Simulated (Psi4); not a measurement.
# GaHCl2O (SMILES [OH][Ga]([Cl])[Cl]), step by step, part 2 of 3

Psi4 1.11.

## (3) The doublet cation: the energy at UPBE/def2-SVPD (density fitting) (run 2)

run.py

```python
import psi4

psi4.set_memory(1600000000)
psi4.set_num_threads(1)
psi4.core.set_output_file('cl2gaho.out', False)

m = psi4.geometry("""
1 2
O
Ga 1 1.794685
Cl 2 2.144114 1 118.2214
Cl 2 2.15916 1 121.28055 3 179.99707
H 1 0.975074 2 112.32015 3 179.9989
symmetry c1
""")

psi4.set_options({
    'basis': 'def2-SVPD',
    'reference': 'uks',
})

energy_value = psi4.energy("PBE", molecule=m)
print(f'total energy {energy_value:.8f} hartree = {energy_value * 27.211386:.5f} eV')
```

Launch:

```console
python run.py
```

cl2gaho.out:

```text
=> Loading Basis Set <=

    Name: DEF2-SVPD
    Role: ORBITAL
    Keyword: BASIS

         ---------------------------------------------------------
                                   SCF
                              UKS Reference
                        1 Threads,   1525 MiB Core
         ---------------------------------------------------------

  ==> Geometry <==

    Molecular point group: c1
    Full point group: C1

    Geometry (in Angstrom), charge = 1, multiplicity = 2:

       Center              X                  Y                   Z               Mass
    ------------   -----------------  -----------------  -----------------  -----------------
         O           -0.000021058983     0.004026167544    -2.075509320714    15.994914619570
         GA          -0.000021058983     0.004026167544    -0.280824320714    68.925573500000
         CL          -0.000021058983    -1.885210338804     0.733084091361    34.968852682000
         CL           0.000073305933     1.849320174557     0.840274213928    34.968852682000
         H           -0.000038376481     0.906043930275    -2.445824403979     1.007825032230

  Running in c1 symmetry.

  Rotational constants: A =      0.13623  B =      0.06886  C =      0.04574 [cm^-1]
  Rotational constants: A =   4084.06687  B =   2064.39953  C =   1371.25995 [MHz]
  Nuclear repulsion =  431.496398429667238

  Charge       = 1
  Multiplicity = 2
  Electrons    = 73
  Nalpha       = 37
  Nbeta        = 36

  ==> Algorithm <==

  SCF Algorithm Type is DF.
  DIIS enabled.
  MOM disabled.
  Fractional occupation disabled.
  Guess Type is SAD.
  Energy threshold   = 1.00e-06
  Density threshold  = 1.00e-06
  Integral threshold = 1.00e-12

  ==> Primary Basis <==

  Basis Set: DEF2-SVPD
    Blend: DEF2-SVPD
    Number of shells: 49
    Number of basis functions: 123
    Number of Cartesian functions: 133
    Spherical Harmonics?: true
    Max angular momentum: 2

  ==> DFT Potential <==

   => LibXC <=

    Version 7.1.2

   => Composite Functional: PBE <=

    PBE GGA Exchange-Correlation Functional

    Deriv               =              1
    GGA                 =           TRUE
    Meta                =          FALSE

    Exchange Hybrid     =          FALSE
    MP2 Hybrid          =          FALSE

   => Exchange Functionals <=

    1.0000     XC_GGA_X_PBE

   => Correlation Functionals <=

    1.0000     XC_GGA_C_PBE

   => LibXC Density Thresholds  <==

    XC_GGA_C_PBE:  1.00E-12
    XC_GGA_X_PBE:  1.00E-15

   => Molecular Quadrature <=

    Radial Scheme          =       TREUTLER
    Pruning Scheme         =           NONE
    Nuclear Scheme         =       TREUTLER

    Blocking Scheme        =         OCTREE
    BS radius alpha        =              1
    Pruning alpha          =              1
    Radial Points          =             75
    Spherical Points       =            302
    Total Points           =         109366
    Total Blocks           =            919
    Max Points             =            256
    Max Functions          =            119
    Weights Tolerance      =       1.00E-15

   => Loading Basis Set <=

    Name: (DEF2-SVPD AUX)
    Role: JKFIT
    Keyword: DF_BASIS_SCF

  ==> Integral Setup <==

  DFHelper Memory: AOs need 0.074 GiB; user supplied 0.820 GiB.
  SCF_SUBTYPE=INCORE selected. In-core MEM_DF algorithm will be used.
  Using in-core AOs.

  ==> MemDFJK: Density-Fitted J/K Matrices <==

    J tasked:                   Yes
    K tasked:                    No
    wK tasked:                   No
    Memory [MiB]:               839
    Algorithm:                 Core
    Schwarz Cutoff:           1E-12
    Mask sparsity (%):       3.1463
    Fitting Condition:        1E-10

   => Auxiliary Basis Set <=

  Basis Set: (DEF2-SVPD AUX)
    Blend: DEF2-UNIVERSAL-JKFIT
    Number of shells: 167
    Number of basis functions: 617
    Number of Cartesian functions: 794
    Spherical Harmonics?: true
    Max angular momentum: 5

  Cached 100.0% of DFT collocation blocks in 0.297 [GiB].

  Minimum eigenvalue in the overlap matrix is 3.3061178373E-04.
  Reciprocal condition number of the overlap matrix is 4.9121819460E-05.
    Using symmetric orthogonalization.

  ==> Pre-Iterations <==

  SCF Guess: Superposition of Atomic Densities via on-the-fly atomic UHF (no occupation information).

   -------------------------
    Irrep   Nso     Nmo
   -------------------------
     A        123     123
   -------------------------
    Total     123     123
   -------------------------

  ==> Iterations <==

                           Total Energy        Delta E     RMS |[F,P]|

   @DF-UKS iter SAD: -2916.70640632278992   -2.91671e+03   0.00000e+00
   @DF-UKS iter   1: -2917.25175562476215   -5.45349e-01   2.26813e-02 DIIS/ADIIS
   @DF-UKS iter   2: -2859.13227250804130    5.81195e+01   6.97540e-02 DIIS/ADIIS
   @DF-UKS iter   3: -2917.79084633337516   -5.86586e+01   1.79293e-02 DIIS/ADIIS
   @DF-UKS iter   4: -2918.60789186085640   -8.17046e-01   1.18056e-02 DIIS/ADIIS
   @DF-UKS iter   5: -2919.37720609173766   -7.69314e-01   2.67225e-03 DIIS/ADIIS
   @DF-UKS iter   6: -2919.09619017490513    2.81016e-01   5.65315e-03 DIIS/ADIIS
   @DF-UKS iter   7: -2919.23401822717415   -1.37828e-01   4.91808e-03 DIIS/ADIIS
   @DF-UKS iter   8: -2919.42339651278007   -1.89378e-01   2.47948e-03 DIIS/ADIIS
   @DF-UKS iter   9: -2919.42691590011646   -3.51939e-03   2.20491e-03 DIIS/ADIIS
[... 81 lines of further cycles ...]
   @DF-UKS iter  91: -2919.44818890329225    1.92370e-02   2.06485e-03 DIIS/ADIIS
   @DF-UKS iter  92: -2919.44207598755611    6.11292e-03   2.19679e-03 DIIS/ADIIS
   @DF-UKS iter  93: -2919.44102412197572    1.05187e-03   2.22815e-03 DIIS/ADIIS
   @DF-UKS iter  94: -2919.44411050117242   -3.08638e-03   2.15336e-03 DIIS/ADIIS
   @DF-UKS iter  95: -2919.43832085588883    5.78965e-03   2.27138e-03 DIIS/ADIIS
   @DF-UKS iter  96: -2919.43620258769079    2.11827e-03   2.31044e-03 DIIS/ADIIS
   @DF-UKS iter  97: -2919.43701307641004   -8.10489e-04   2.29417e-03 DIIS/ADIIS
   @DF-UKS iter  98: -2919.43634392152308    6.69155e-04   2.31395e-03 DIIS/ADIIS
   @DF-UKS iter  99: -2919.43663564882399   -2.91727e-04   2.30536e-03 DIIS/ADIIS
   @DF-UKS iter 100: -2919.40101169921081    3.56239e-02   2.48808e-03 DIIS/ADIIS

PsiException: Could not converge SCF iterations in 100 iterations.

  Failed to converge.
```

The script printed:

```text
psi4.driver.p4util.exceptions.SCFConvergenceError: Could not converge SCF iterations in 100 iterations.
```

Run time: 68 s. Hardware: 1 thread of AMD EPYC 7R43 (Zen 3), shared host; peak memory 0.58 GiB.

The iterations ended before the threshold was met.

Runs 3 to 5 aren't shown in full; the table further down has their settings and results.

## (4) The doublet cation: a geometry optimisation at UPBE/def2-SVPD (density fitting) (run 6)

calc.inp

```
memory 1.6 GB

molecule molecule1 {
  1 2
  O      0.264633     1.388350     0.254904
  Ga     0.116510    -0.389064     0.055520
  Cl     1.523746    -1.644535     1.075669
  Cl    -1.432317    -1.253903    -1.175399
  H     -0.416633     1.875095    -0.244821
  symmetry c1
}

set {
  basis def2-SVPD
  reference uks
  geom_maxiter 50
}

energy_value, wavefunction = optimize('pbe', return_wfn=True)
print_variables()
```

Launch:

```console
psi4 -i calc.inp -o calc.out -n 1
```

calc.out:

```text
Psi4 1.11 release

gradient() will perform analytic gradient computation.

   => Loading Basis Set <=

    Name: DEF2-SVPD
    Role: ORBITAL
    Keyword: BASIS

         ---------------------------------------------------------
                                   SCF
                              UKS Reference
                        1 Threads,   1525 MiB Core
         ---------------------------------------------------------

  ==> Geometry <==

    Molecular point group: c1
    Full point group: C1

    Geometry (in Angstrom), charge = 1, multiplicity = 2:

       Center              X                  Y                   Z               Mass
    ------------   -----------------  -----------------  -----------------  -----------------
         O            0.168136181659     2.056072216544     0.228151952399    15.994914619570
         GA           0.020013181659     0.278658216544     0.028767952399    68.925573500000
         CL           1.427249181659    -0.976812783456     1.048916952399    34.968852682000
         CL          -1.528813818341    -0.586180783456    -1.202151047601    34.968852682000
         H           -0.513129818341     2.542817216544    -0.271573047601     1.007825032230

  Running in c1 symmetry.

  Rotational constants: A =      0.13623  B =      0.06886  C =      0.04574 [cm^-1]
  Rotational constants: A =   4084.06605  B =   2064.39937  C =   1371.25979 [MHz]
  Nuclear repulsion =  431.496371670728195

  Charge       = 1
  Multiplicity = 2
  Electrons    = 73
  Nalpha       = 37
  Nbeta        = 36

  ==> Algorithm <==

  SCF Algorithm Type is DF.
  DIIS enabled.
  MOM disabled.
  Fractional occupation disabled.
  Guess Type is SAD.
  Energy threshold   = 1.00e-08
  Density threshold  = 1.00e-08
  Integral threshold = 1.00e-12

  ==> Primary Basis <==

  Basis Set: DEF2-SVPD
    Blend: DEF2-SVPD
    Number of shells: 49
    Number of basis functions: 123
    Number of Cartesian functions: 133
    Spherical Harmonics?: true
    Max angular momentum: 2

  ==> DFT Potential <==

   => LibXC <=

    Version 7.1.2

   => Composite Functional: PBE <=

    PBE GGA Exchange-Correlation Functional

    Deriv               =              1
    GGA                 =           TRUE
    Meta                =          FALSE

    Exchange Hybrid     =          FALSE
    MP2 Hybrid          =          FALSE

   => Exchange Functionals <=

    1.0000     XC_GGA_X_PBE

   => Correlation Functionals <=

    1.0000     XC_GGA_C_PBE

   => LibXC Density Thresholds  <==

    XC_GGA_C_PBE:  1.00E-12
    XC_GGA_X_PBE:  1.00E-15

   => Molecular Quadrature <=

    Radial Scheme          =       TREUTLER
    Pruning Scheme         =           NONE
    Nuclear Scheme         =       TREUTLER

    Blocking Scheme        =         OCTREE
    BS radius alpha        =              1
    Pruning alpha          =              1
    Radial Points          =             75
    Spherical Points       =            302
    Total Points           =         109365
    Total Blocks           =            909
    Max Points             =            256
    Max Functions          =            116
    Weights Tolerance      =       1.00E-15

   => Loading Basis Set <=

    Name: (DEF2-SVPD AUX)
    Role: JKFIT
    Keyword: DF_BASIS_SCF

  ==> Integral Setup <==

  DFHelper Memory: AOs need 0.074 GiB; user supplied 0.822 GiB.
  SCF_SUBTYPE=INCORE selected. In-core MEM_DF algorithm will be used.
  Using in-core AOs.

  ==> MemDFJK: Density-Fitted J/K Matrices <==

    J tasked:                   Yes
    K tasked:                    No
    wK tasked:                   No
    Memory [MiB]:               841
    Algorithm:                 Core
    Schwarz Cutoff:           1E-12
    Mask sparsity (%):       3.0141
    Fitting Condition:        1E-10

   => Auxiliary Basis Set <=

  Basis Set: (DEF2-SVPD AUX)
    Blend: DEF2-UNIVERSAL-JKFIT
    Number of shells: 167
    Number of basis functions: 617
    Number of Cartesian functions: 794
    Spherical Harmonics?: true
    Max angular momentum: 5

  Cached 100.0% of DFT collocation blocks in 0.296 [GiB].

  Minimum eigenvalue in the overlap matrix is 3.3061188469E-04.
  Reciprocal condition number of the overlap matrix is 4.9121836924E-05.
    Using symmetric orthogonalization.

  ==> Pre-Iterations <==

  SCF Guess: Superposition of Atomic Densities via on-the-fly atomic UHF (no occupation information).

   -------------------------
    Irrep   Nso     Nmo
   -------------------------
     A        123     123
   -------------------------
    Total     123     123
   -------------------------

  ==> Iterations <==

                           Total Energy        Delta E     RMS |[F,P]|

   @DF-UKS iter SAD: -2916.70640905022401   -2.91671e+03   0.00000e+00
   @DF-UKS iter   1: -2917.25175597809357   -5.45347e-01   2.26813e-02 ADIIS/DIIS
   @DF-UKS iter   2: -2859.13231317240843    5.81194e+01   6.97540e-02 ADIIS/DIIS
   @DF-UKS iter   3: -2917.79084465136975   -5.86585e+01   1.79293e-02 ADIIS/DIIS
   @DF-UKS iter   4: -2918.60788553815019   -8.17041e-01   1.18056e-02 ADIIS/DIIS
   @DF-UKS iter   5: -2919.37719994578674   -7.69314e-01   2.67233e-03 ADIIS/DIIS
   @DF-UKS iter   6: -2919.09618305634240    2.81017e-01   5.65321e-03 ADIIS/DIIS
   @DF-UKS iter   7: -2919.23401728707267   -1.37834e-01   4.91809e-03 ADIIS/DIIS
   @DF-UKS iter   8: -2919.42340014079082   -1.89383e-01   2.47940e-03 ADIIS/DIIS
   @DF-UKS iter   9: -2919.42692592766343   -3.52579e-03   2.20481e-03 ADIIS/DIIS
[... 81 lines of further cycles ...]
   @DF-UKS iter  91: -2919.42448030479636    9.28464e-03   2.47954e-03 ADIIS/DIIS
   @DF-UKS iter  92: -2919.43939802510431   -1.49177e-02   2.17230e-03 ADIIS/DIIS
   @DF-UKS iter  93: -2919.47061964062959   -3.12216e-02   1.46105e-03 ADIIS/DIIS
   @DF-UKS iter  94: -2919.46411512228997    6.50452e-03   1.66338e-03 ADIIS/DIIS
   @DF-UKS iter  95: -2919.46306187526261    1.05325e-03   1.60749e-03 ADIIS/DIIS
   @DF-UKS iter  96: -2919.45843337002316    4.62851e-03   1.70080e-03 ADIIS/DIIS
   @DF-UKS iter  97: -2919.46087479699327   -2.44143e-03   1.65880e-03 ADIIS/DIIS
   @DF-UKS iter  98: -2919.46951423952123   -8.63944e-03   1.44709e-03 ADIIS/DIIS
   @DF-UKS iter  99: -2919.43324939725335    3.62648e-02   2.36846e-03 ADIIS/DIIS
   @DF-UKS iter 100: -2919.47832963621522   -4.50802e-02   1.25458e-03 ADIIS/DIIS

PsiException: Could not converge SCF iterations in 100 iterations.

  Failed to converge.

psi4.driver.p4util.exceptions.SCFConvergenceError: Could not converge SCF iterations in 100 iterations.

Printing out the relevant lines from the Psithon --> Python processed input file:
    ""","molecule1")
    core.IO.set_default_namespace("molecule1")
    core.set_global_option("BASIS", "def2-SVPD")
    core.set_global_option("REFERENCE", "uks")
    core.set_global_option("GEOM_MAXITER", 50)
--> energy_value, wavefunction = optimize('pbe', return_wfn=True)
    print_variables()

!-------------------------------------------------------!
!                                                       !
!  Could not converge SCF iterations in 100 iterations. !
!                                                       !
!-------------------------------------------------------!

    Psi4 run time: 0:01:25.46
```

Run time: 88 s. Hardware: 1 thread of AMD EPYC 7R43 (Zen 3), shared host; peak memory 0.6 GiB.

No converged result was reached.

Runs 7 to 10 aren't shown in full; the table further down has their settings and results.

[end of part 2 of 3]
